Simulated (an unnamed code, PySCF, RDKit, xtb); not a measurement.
# Solving CH6Ge2Si, step by step, part 2 of 2

Only the formula CH6Ge2Si is given. Aim: find the structure of lowest free energy at 298.15 K, then its properties.

xtb, the unnamed code and PySCF; isolated molecules. The steps go on from the part before.

## Step 10: Last filter: a higher level

Single points at CCSD(T)/def2-SVP + MP2/def2-TZVPP - MP2/def2-SVP on the refined geometries decide the order.

c043a, CCSD(T)/def2-SVP:

Contents of input.yaml:

```yaml
crystal:
  periodic: [false, false, false]
  atoms:
    - {symbol: C, position_ang: [1.107661, -1.146153, 0.853035]}
    - {symbol: Ge, position_ang: [4.367721, -0.006614, 3.240960]}
    - {symbol: Ge, position_ang: [3.251400, 1.478829, 1.755382]}
    - {symbol: Si, position_ang: [1.642831, -0.373439, 2.504205]}
    - {symbol: H, position_ang: [1.948695, -1.649374, 0.363556]}
    - {symbol: H, position_ang: [0.717100, -0.389859, 0.165073]}
    - {symbol: H, position_ang: [0.323590, -1.891650, 1.026613]}
    - {symbol: H, position_ang: [0.507461, 0.302317, 3.190738]}
    - {symbol: H, position_ang: [3.623963, 1.586240, 3.530460]}
    - {symbol: H, position_ang: [2.021007, -1.500578, 3.423368]}
basis:
  gaussian:
    orbitals: def2-SVP
correlation:
  method: ccsd_t
  frozen_orbitals: {Si: 5, C: 1, H: 0, Ge: 9}
```

Run with:

```bash
$ dft run input.yaml --threads 2 --pin off --max-ram 4350MiB --events-out events.jsonl --progress --plain --runs-dir runs
```

What it wrote (excerpt; [...] marks lines left out):

```text
Warning: RAYON_NUM_THREADS=2 ignored (pool sized by the plan → 2); use --threads N
Functional definition: HF
  name "HF"
[...]
1256 factors; integrals over basis functions are off by at most 1.3e-3 eV
[...]
mean field -121916.18270042 eV, -4480.3370764836 hartree, gradient 2.4e-6 eV, S^2 0.000000; 0 other end points of the search recorded, 0 dependent functions left out
24 core orbitals not correlated: weight in the atoms' cores, before any rotation towards them, 1.000 or more for the frozen orbitals, at most 0.000 for the correlated occupied ones
reference -121916.18270042 eV, -4480.3370764836 hartree; 21, 21 occupied and 81, 81 virtual orbitals, 1256 factors
second order -18.78221886 eV of doubles, -0.00000000 eV of singles
cycle   1  -18.96112849 eV  change   -1.8e-1 eV  update   1.2e-1
[...]
cycle  10  -19.72357029 eV  change    5.1e-5 eV  update   4.3e-5
perturbative correction -0.74284799 eV, -0.0272991602 hartree
Total energy: -121936.64911870 eV, -4481.0892034830 hartree
```

It took 25 s on 2 threads of Arm Neoverse V1, shared host; peak memory 0.67 GiB.

## Step 11: c043a at MP2/def2-TZVPP

Changes to input.yaml since step 10:

```diff
@@ -1 +1,4 @@
+basis:
+  gaussian:
+    orbitals: def2-TZVPP
 crystal:
@@ -13,7 +16,4 @@
     - {symbol: H, position_ang: [2.021007, -1.500578, 3.423368]}
-basis:
-  gaussian:
-    orbitals: def2-SVP
 correlation:
-  method: ccsd_t
+  method: mp2
   frozen_orbitals: {Si: 5, C: 1, H: 0, Ge: 9}
```

Run with:

```bash
$ dft run input.yaml --threads 2 --pin off --max-ram 4350MiB --events-out events.jsonl --progress --plain --runs-dir runs
```

What it wrote (excerpt; [...] marks lines left out):

```text
Warning: RAYON_NUM_THREADS=2 ignored (pool sized by the plan → 2); use --threads N
[... 2 set-up lines as earlier in the session ...]
[...]
1528 factors; integrals over basis functions are off by at most 9.9e-4 eV
[...]
mean field -121934.61178509 eV, -4481.0143328539 hartree, gradient 1.8e-6 eV, S^2 0.000000; 0 other end points of the search recorded, 0 dependent functions left out
24 core orbitals not correlated: weight in the atoms' cores, before any rotation towards them, 1.000 or more for the frozen orbitals, at most 0.000 for the correlated occupied ones
reference -121934.61178509 eV, -4481.0143328539 hartree; 21, 21 occupied and 208, 208 virtual orbitals, 1528 factors
second order -21.60393225 eV of doubles, -0.00000000 eV of singles
Total energy: -121956.21571735 eV, -4481.8082627204 hartree
```

Run time: 14 s. Hardware: 2 threads of Arm Neoverse V1, shared host; peak memory 0.7 GiB.

## Step 12: c018a at CCSD(T)/def2-SVP

Contents of input.yaml:

```yaml
basis:
  gaussian:
    orbitals: def2-SVP
crystal:
  periodic: [false, false, false]
  atoms:
    - {symbol: C, position_ang: [1.247322, -1.540093, 1.588665]}
    - {symbol: Ge, position_ang: [2.949558, -1.434997, 0.456854]}
    - {symbol: Ge, position_ang: [3.445878, 0.384600, 2.215853]}
    - {symbol: Si, position_ang: [1.050504, 0.255456, 2.186453]}
    - {symbol: H, position_ang: [0.409130, -2.050444, 1.104319]}
    - {symbol: H, position_ang: [1.547675, -2.137316, 2.467320]}
    - {symbol: H, position_ang: [3.995860, -0.242306, 3.530801]}
    - {symbol: H, position_ang: [4.231339, 1.697160, 1.961789]}
    - {symbol: H, position_ang: [0.169280, 0.474989, 3.374163]}
    - {symbol: H, position_ang: [0.505099, 1.099447, 1.082069]}
total_charge: 0
correlation:
  method: ccsd_t
  frozen_orbitals: {Si: 5, C: 1, H: 0, Ge: 9}
```

Run with:

```bash
$ dft run input.yaml --threads 2 --pin off --max-ram 4350MiB --events-out events.jsonl --progress --plain --runs-dir runs
```

What it wrote (excerpt; [...] marks lines left out):

```text
Warning: RAYON_NUM_THREADS=2 ignored (pool sized by the plan → 2); use --threads N
[... 2 set-up lines as earlier in the session ...]
[...]
1255 factors; integrals over basis functions are off by at most 1.3e-3 eV
[...]
mean field -121916.35211451 eV, -4480.3433023368 hartree, gradient 3.7e-6 eV, S^2 0.000000; 0 other end points of the search recorded, 0 dependent functions left out; unrestricted orbitals would lower it
24 core orbitals not correlated: weight in the atoms' cores, before any rotation towards them, 1.000 or more for the frozen orbitals, at most 0.000 for the correlated occupied ones
reference -121916.35211451 eV, -4480.3433023368 hartree; 21, 21 occupied and 81, 81 virtual orbitals, 1255 factors
second order -18.43617052 eV of doubles, -0.00000000 eV of singles
cycle   1  -18.65772476 eV  change   -2.2e-1 eV  update   1.2e-1
[...]
cycle  11  -19.44749542 eV  change   -5.2e-5 eV  update   3.0e-5
perturbative correction -0.67471865 eV, -0.0247954529 hartree
Total energy: -121936.47432858 eV, -4481.0827800643 hartree
```

It took 25 s on 2 threads of Arm Neoverse V1, shared host; peak memory 0.67 GiB.

For c018a, c701a the log finds that unrestricted Hartree-Fock orbitals lie lower, a sign to watch the closed-shell reference there.

## Step 13: The ranking

Energies in kcal/mol from c043a; G adds the thermal terms to the CCSD(T)/def2-SVP + MP2/def2-TZVPP - MP2/def2-SVP energy.

| label | SMILES | spin | B3LYP/6-31G* | HF/def2-SVP | MP2/def2-SVP | CCSD(T)/def2-SVP + MP2/def2-TZVPP - MP2/def2-SVP | G | share at equilibrium | T1 |
| --- | --- | --- | --- | --- | --- | --- | --- | --- | --- |
| c043a | [CH3][SiH2][Ge]1[H][Ge]1 ‡ | singlet | 0.0 | 0.0 | 0.0 | 0.0 | 0.0 | 99.1 % | 0.013 |
| c701a | [CH2]1[GeH][SiH2][GeH]1 ‡ | singlet | 9.7 | 13.1 | -0.1 | 2.7 | 2.8 | 0.8 % | 0.013 |
| c018a | [CH2]1[SiH2][GeH2][Ge]1 ‡ | singlet | 9.0 | -3.9 | 4.1 | 4.9 | 4.1 | 0.1 % | 0.012 |

‡ marks the bonded skeleton alone, with all bonds drawn single: no Lewis structure was assigned that passes a check against the bond lengths.

Lowest found: c043a, `[CH3][SiH2][Ge]1[H][Ge]1` ‡, a singlet of point group C1. Bond lengths: Ge2–Ge3 2.379 Å, C1–Si4 1.900 Å, Ge3–Si4 2.565 Å, C1–H5 1.096 Å, C1–H6 1.094 Å, C1–H7 1.096 Å, Si4–H8 1.489 Å, Ge2–H9 1.782 Å, Si4–H10 1.503 Å. Some angles: Ge2–Ge3–Si4 70.2°, C1–Si4–Ge3 102.5°, Ge3–Ge2–H9 49.3°, C1–Si4–H8 111.7°, C1–Si4–H10 107.3°, Ge3–Si4–H8 106.6°, Ge3–Si4–H10 124.2°, Si4–C1–H5 111.0°, Si4–C1–H6 111.5°, Si4–C1–H7 109.9°. H9 bridges Ge2 and Ge3 (1.782 and 1.817 Å).

```xyz
10

C     1.1077   -1.1462    0.8530
Ge    4.3677   -0.0066    3.2410
Ge    3.2514    1.4788    1.7554
Si    1.6428   -0.3734    2.5042
H     1.9487   -1.6494    0.3636
H     0.7171   -0.3899    0.1651
H     0.3236   -1.8917    1.0266
H     0.5075    0.3023    3.1907
H     3.6240    1.5862    3.5305
H     2.0210   -1.5006    3.4234
```

‡ marks the bonded skeleton alone, with all bonds drawn single: no Lewis structure was assigned that passes a check against the bond lengths.

## Step 14: Density, orbitals and dipole (PBE0/def2-TZVPD)

Contents of input.yaml:

```yaml
basis:
  gaussian: {orbitals: def2-TZVPD}
crystal:
  periodic: [false, false, false]
  atoms:
    - {symbol: C, position_ang: [1.107661, -1.146153, 0.853035]}
    - {symbol: Ge, position_ang: [4.367721, -0.006614, 3.240960]}
    - {symbol: Ge, position_ang: [3.251400, 1.478829, 1.755382]}
    - {symbol: Si, position_ang: [1.642831, -0.373439, 2.504205]}
    - {symbol: H, position_ang: [1.948695, -1.649374, 0.363556]}
    - {symbol: H, position_ang: [0.717100, -0.389859, 0.165073]}
    - {symbol: H, position_ang: [0.323590, -1.891650, 1.026613]}
    - {symbol: H, position_ang: [0.507461, 0.302317, 3.190738]}
    - {symbol: H, position_ang: [3.623963, 1.586240, 3.530460]}
    - {symbol: H, position_ang: [2.021007, -1.500578, 3.423368]}
hamiltonian: {xc: {name: PBE0}}
output: {forces: true, orbitals: {seedname: orbitals}}
```

Run with:

```bash
$ dft run input.yaml --threads 2 --pin off --max-ram 4350MiB --events-out events.jsonl --progress --plain --runs-dir runs
```

What it wrote (excerpt; [...] marks lines left out):

```text
Warning: RAYON_NUM_THREADS=2 ignored (pool sized by the plan → 2); use --threads N
Functional definition: PBE0
  name "PBE0"
[...]
1628 factors; their error is unknown
[...]
mean field -122030.14218862 eV, -4484.5250104305 hartree, gradient 3.1e-5 eV, S^2 0.000000; 0 other end points of the search recorded, 0 dependent functions left out
[...]
reference -122030.14222667 eV, -4484.5250118289 hartree; 45, 45 occupied and 197, 197 virtual orbitals, 1628 factors
[...]
Atom 5 at     0.717100    -0.389859     0.165073 Å, force     0.043318    -0.051421     0.089308 eV/Å
Atom 6 at     0.323590    -1.891650     1.026613 Å, force     0.077055     0.082023     0.020168 eV/Å
Atom 7 at     0.507461     0.302317     3.190738 Å, force     0.032643     0.002706    -0.027730 eV/Å
Atom 8 at     3.623963     1.586240     3.530460 Å, force    -0.012537    -0.158979    -0.197893 eV/Å
Atom 9 at     2.021007    -1.500578     3.423368 Å, force     0.050170     0.008375     0.010501 eV/Å
Dipole moment:    -0.011118    -0.165114    -0.178046 e Å
```

Run time: 16 s. Hardware: 2 threads of Arm Neoverse V1, shared host; peak memory 0.95 GiB.

## Step 15: Frequencies after a tight-binding relaxation (GFN2-xTB)

Contents of start.xyz:

```xyz
10
c043a
C      1.107661    -1.146153     0.853035
Ge     4.367721    -0.006614     3.240960
Ge     3.251400     1.478829     1.755382
Si     1.642831    -0.373439     2.504205
H      1.948695    -1.649374     0.363556
H      0.717100    -0.389859     0.165073
H      0.323590    -1.891650     1.026613
H      0.507461     0.302317     3.190738
H      3.623963     1.586240     3.530460
H      2.021007    -1.500578     3.423368
```

Run with:

```bash
$ xtb start.xyz --gfn 2 --ohess tight
```

What it wrote (excerpt; [...] marks lines left out):

```text
[...]
         ::                     SUMMARY                     ::
         :::::::::::::::::::::::::::::::::::::::::::::::::::::
         :: total energy             -10.755640435302 Eh    ::
         :: gradient norm              0.000114936374 Eh/a0 ::
         :: HOMO-LUMO gap              1.688324838834 eV    ::
         ::.................................................::
         :: SCC energy               -10.842119951413 Eh    ::
         :: -> isotropic ES            0.001789993945 Eh    ::
         :: -> anisotropic ES          0.001441353513 Eh    ::
         :: -> anisotropic XC         -0.000558440147 Eh    ::
         :: -> dispersion             -0.008553224805 Eh    ::
         :: repulsion energy           0.086479516112 Eh    ::
         :: add. restraining           0.000000000000 Eh    ::
         :: total charge               0.000000000000 e     ::
         :::::::::::::::::::::::::::::::::::::::::::::::::::::
[...]
          | TOTAL ENERGY              -10.755640435345 Eh   |
          | TOTAL ENTHALPY            -10.688571019094 Eh   |
          | TOTAL FREE ENERGY         -10.732856177300 Eh   |
          | GRADIENT NORM               0.000115083287 Eh/α |
[...]
```

## Step 16: Electronic excitations (TD-B3LYP/def2-SVPD)

An in-house driver calls PySCF's response routines at TD-B3LYP/def2-SVPD; it has no typed input.

What it wrote:

```text
coarse grid: 41256 points
cycle   1  E = -4484.6254550409  dE = -1.245e+00  |g| = 5.457e-01  |ddm| = 3.646e+00
cycle   2  E = -4484.5893585972  dE =  3.610e-02  |g| = 6.514e-01  |ddm| = 1.343e+00
cycle   3  E = -4484.6670176157  dE = -7.766e-02  |g| = 1.029e-01  |ddm| = 8.072e-01
cycle   4  E = -4484.6707183917  dE = -3.701e-03  |g| = 3.406e-02  |ddm| = 2.273e-01
cycle   5  E = -4484.6711061474  dE = -3.878e-04  |g| = 1.203e-02  |ddm| = 8.180e-02
cycle   6  E = -4484.6711517158  dE = -4.557e-05  |g| = 2.150e-03  |ddm| = 2.077e-02
cycle   7  E = -4484.6711533574  dE = -1.642e-06  |g| = 5.847e-04  |ddm| = 5.118e-03
final grid: 81448 points
cycle   8  E = -4484.6711033604  dE =  5.511e-08  |g| = 7.876e-04  |ddm| = 5.222e-03
cycle   9  E = -4484.6711030762  dE =  2.842e-07  |g| = 1.121e-03  |ddm| = 3.677e-03
cycle  10  E = -4484.6711036314  dE = -5.553e-07  |g| = 8.880e-05  |ddm| = 2.181e-03
cycle  11  E = -4484.6711036342  dE = -2.724e-09  |g| = 2.291e-05  |ddm| = 1.920e-04
cycle  12  E = -4484.6711036343  dE = -1.683e-10  |g| = 6.821e-06  |ddm| = 5.100e-05
converged SCF energy = -4484.6711036343

Static polarisability (au): isotropic 119.821, principal 91.518 125.700 142.245

Singlet excitations
state   eV       nm        f      main configurations
  1   2.2624    548.0   0.00063   H->L 0.99
  2   2.5864    479.4   0.00251   H->L+1 0.97
  3   3.8965    318.2   0.00037   H->L+2 0.93
  4   3.9191    316.4   0.00298   H-1->L+1 0.60, H-1->L 0.34
  5   4.2121    294.4   0.01392   H-1->L 0.53, H-1->L+1 0.30
  6   4.4634    277.8   0.00995   H->L+3 0.97
  7   5.1115    242.6   0.17686   H->L+4 0.72, H-2->L+1 0.12
  8   5.2671    235.4   0.00585   H-2->L 0.86

Triplet excitations (Tamm-Dancoff, eV): 1.7531 1.8943 3.2200
```

The roots found:

| excited state | energy (eV) | strength |
| --- | --- | --- |
| 1 | 2.262 | 0.0006 |
| 2 | 2.586 | 0.0025 |
| 3 | 3.897 | 0.0004 |
| 4 | 3.919 | 0.0030 |
| 5 | 4.212 | 0.0139 |
| 6 | 4.463 | 0.0100 |
| 7 | 5.112 | 0.1769 |
| 8 | 5.267 | 0.0059 |

## Step 17: NMR shieldings (GIAO PBE0/pcSseg-1)

An in-house driver calls PySCF's response routines at GIAO PBE0/pcSseg-1; it has no typed input.

What it wrote:

```text
coarse grid: 41256 points
cycle   1  E = -4483.9635163524  dE = -1.382e+00  |g| = 1.118e+00  |ddm| = 3.169e+00
cycle   2  E = -4483.9312773517  dE =  3.224e-02  |g| = 1.051e+00  |ddm| = 1.263e+00
cycle   3  E = -4484.0354074209  dE = -1.041e-01  |g| = 1.474e-01  |ddm| = 8.872e-01
cycle   4  E = -4484.0387919935  dE = -3.385e-03  |g| = 8.697e-02  |ddm| = 3.095e-01
cycle   5  E = -4484.0411352221  dE = -2.343e-03  |g| = 1.302e-02  |ddm| = 1.362e-01
cycle   6  E = -4484.0411823746  dE = -4.715e-05  |g| = 2.966e-03  |ddm| = 2.130e-02
cycle   7  E = -4484.0411848820  dE = -2.507e-06  |g| = 7.922e-04  |ddm| = 4.917e-03
final grid: 81448 points
cycle   8  E = -4484.0411924754  dE =  1.325e-08  |g| = 9.015e-04  |ddm| = 2.869e-03
cycle   9  E = -4484.0411923269  dE =  1.485e-07  |g| = 1.118e-03  |ddm| = 2.942e-03
cycle  10  E = -4484.0411927782  dE = -4.513e-07  |g| = 9.544e-05  |ddm| = 1.616e-03
cycle  11  E = -4484.0411927812  dE = -3.014e-09  |g| = 3.149e-05  |ddm| = 1.854e-04
cycle  12  E = -4484.0411927815  dE = -2.501e-10  |g| = 6.763e-06  |ddm| = 4.940e-05
converged SCF energy = -4484.0411927815

GIAO shielding tensors (ppm)
atom      isotropic    diamagn.    paramagn.     s11        s22        s33       span
  0 C      194.135     253.763     -59.627    180.009    191.946    210.451     30.441
  1 Ge    -374.413    2759.283   -3133.696  -2125.020  -1393.950   2395.730   4520.750
  2 Ge     285.613    2755.572   -2469.959  -1500.886    169.137   2188.586   3689.472
  3 Si     470.731     877.483    -406.752    351.815    444.376    616.001    264.186
  4 H       31.783      29.742       2.041     26.132     29.020     40.196     14.064
  5 H       30.468      32.732      -2.264     25.165     28.456     37.782     12.618
  6 H       30.417      30.695      -0.278     24.964     27.940     38.347     13.383
  7 H       27.262      26.941       0.321     22.089     25.031     34.666     12.577
  8 H       32.829      28.616       4.213     23.426     31.835     43.227     19.800
  9 H       26.136      25.849       0.286     22.979     26.674     28.755      5.776
```

Isotropic shieldings (absolute, not shifts):

```csv
atoms,shielding (ppm)
C1,194.1
Ge2,-374.4
Ge3,285.6
Si4,470.7
H5,31.78
H6,30.47
H7,30.42
H8,27.26
H9,32.83
H10,26.14
```

## Step 18: The cation at the same geometry (PBE0/def2-TZVPD)

Changes to input.yaml since step 14:

```diff
@@ -1,3 +1 @@
-basis:
-  gaussian: {orbitals: def2-TZVPD}
 crystal:
@@ -15,3 +13,10 @@
     - {symbol: H, position_ang: [2.021007, -1.500578, 3.423368]}
-hamiltonian: {xc: {name: PBE0}}
-output: {forces: true, orbitals: {seedname: orbitals}}
+basis:
+  gaussian:
+    orbitals: def2-TZVPD
+total_charge: 1
+magnetization:
+  spin_polarized: true
+  initial_magnetization: 1
+hamiltonian:
+  xc: pbe0
```

Run with:

```bash
$ dft run input.yaml --threads 2 --pin off --max-ram 4350MiB --events-out events.jsonl --progress --plain --runs-dir runs
```

What it wrote (excerpt; [...] marks lines left out):

```text
Warning: RAYON_NUM_THREADS=2 ignored (pool sized by the plan → 2); use --threads N
[... 2 set-up lines as earlier in the session ...]
[...]
1628 factors; their error is unknown
[...]
mean field -122022.66461548 eV, -4484.2502146863 hartree, gradient 2.9e-5 eV, S^2 0.759208; 0 other end points of the search recorded, 0 dependent functions left out
reference -122022.66464965 eV, -4484.2502159421 hartree; 45, 44 occupied and 197, 198 virtual orbitals, 1628 factors
Total energy: -122022.66464965 eV, -4484.2502159421 hartree
```

Run time: 25 s. Hardware: 2 threads of Arm Neoverse V1, shared host; peak memory 1.2 GiB.

Difference from the parent: 7.48 eV.

## Step 19: The anion at the same geometry (PBE0/def2-TZVPD)

Changes to input.yaml since step 18:

```diff
@@ -16,3 +16,4 @@
     orbitals: def2-TZVPD
-total_charge: 1
+hamiltonian:
+  xc: {name: PBE0}
 magnetization:
@@ -20,3 +21,4 @@
   initial_magnetization: 1
-hamiltonian:
-  xc: pbe0
+scf:
+  lower_state_search: off
+total_charge: -1
```

Run with:

```bash
$ dft run input.yaml --threads 2 --pin off --max-ram 4350MiB --events-out events.jsonl --progress --plain --runs-dir runs
```

What it wrote (excerpt; [...] marks lines left out):

```text
Warning: RAYON_NUM_THREADS=2 ignored (pool sized by the plan → 2); use --threads N
[... 2 set-up lines as earlier in the session ...]
[...]
1628 factors; their error is unknown
[...]
mean field -122030.68919879 eV, -4484.5451126836 hartree, gradient 4.2e-6 eV, S^2 0.758794; 0 other end points of the search recorded, 0 dependent functions left out
reference -122030.68924425 eV, -4484.5451143543 hartree; 46, 45 occupied and 196, 197 virtual orbitals, 1628 factors
Total energy: -122030.68924425 eV, -4484.5451143543 hartree
Checks for a lower state left out: stability, starts, cluster_reference, orbital_swaps, neighbouring_geometries, increment
```

Wall time 20 s (2 threads of Arm Neoverse V1, shared host); peak memory 1.1 GiB.

Parent less the species with the added electron: 0.55 eV.

## Step 20: The triplet at the same geometry (PBE0/def2-TZVPD)

Changes to input.yaml since step 19:

```diff
@@ -16,9 +16,6 @@
     orbitals: def2-TZVPD
-hamiltonian:
-  xc: {name: PBE0}
 magnetization:
   spin_polarized: true
-  initial_magnetization: 1
-scf:
-  lower_state_search: off
-total_charge: -1
+  initial_magnetization: 2
+hamiltonian:
+  xc: pbe0
```

Run with:

```bash
$ dft run input.yaml --threads 2 --pin off --max-ram 4350MiB --events-out events.jsonl --progress --plain --runs-dir runs
```

What it wrote (excerpt; [...] marks lines left out):

```text
Warning: RAYON_NUM_THREADS=2 ignored (pool sized by the plan → 2); use --threads N
[... 2 set-up lines as earlier in the session ...]
[...]
1628 factors; their error is unknown
[...]
mean field -122028.42600618 eV, -4484.4619418891 hartree, gradient 2.7e-6 eV, S^2 2.014520; 5 other end points of the search recorded, 0 dependent functions left out
reference -122028.42604814 eV, -4484.4619434312 hartree; 46, 44 occupied and 196, 198 virtual orbitals, 1628 factors
Total energy: -122028.42604814 eV, -4484.4619434312 hartree
```

Run time: 81 s. Hardware: 2 threads of Arm Neoverse V1, shared host; peak memory 1.8 GiB.

It lies 1.72 eV above the singlet.

## Step 21: Summary of results

This closing draws on all 2 parts.

| quantity | value |
| --- | --- |
| lowest structure found | hydrogen-bridged, singlet, C1 |
| next finalist | [CH2]1[GeH][SiH2][GeH]1 ‡, singlet, 2.8 kcal/mol higher in G |
| share at equilibrium, among the finalists | 99.1 % |
| funnel | 99 starts, 73 minima at GFN2-xTB, 20 screening runs, 2 rescued, 6 relaxed, 3 ranked |
| harmonic wavenumbers, lowest and highest (B3LYP/6-31G*) | 60 and 3138 cm⁻¹ |
| rotational constants, same geometry | 0.0807, 0.04916, 0.03366 cm⁻¹ |
| dipole moment (PBE0/def2-TZVPD) | 1.17 D |
| HOMO energy (PBE0/def2-TZVPD) | -5.70 eV |
| LUMO energy (PBE0/def2-TZVPD) | -2.09 eV |
| HOMO–LUMO gap (PBE0/def2-TZVPD) | 3.61 eV |
| lowest excitation (TD-B3LYP/def2-SVPD) | 2.26 eV (f = 0.001) |
| strongest of the states computed, same level | 5.11 eV (f = 0.177) |
| lowest triplet excitation, same level, Tamm-Dancoff | 1.75 eV |
| vertical ionisation energy | 7.48 eV |
| vertical electron affinity | 0.55 eV |
| vertical triplet less singlet | +1.72 eV |

In words: The lowest structure found is a hydrogen-bridged structure, in which H9 bridges Ge2 and Ge3 (1.782 and 1.817 Å). The margin, 2.8 kcal/mol, is modest. B3LYP/6-31G* already puts its bonding pattern lowest among the structures in one piece; HF/def2-SVP favours the singlet [CH2]1[SiH2][GeH2][Ge]1 ‡; MP2/def2-SVP favours the singlet [CH2]1[GeH][SiH2][GeH]1 ‡. 33 minima inside the window were never screened. Lowest found is not proven lowest: the search is finite, and each finalist counts with one conformer. Patterns outside the rules of the enumeration were met only by chance. The lowest isomer need not be the one that is made and kept in a bottle, which depends on barriers.

‡ marks the bonded skeleton alone, with all bonds drawn single: no Lewis structure was assigned that passes a check against the bond lengths.
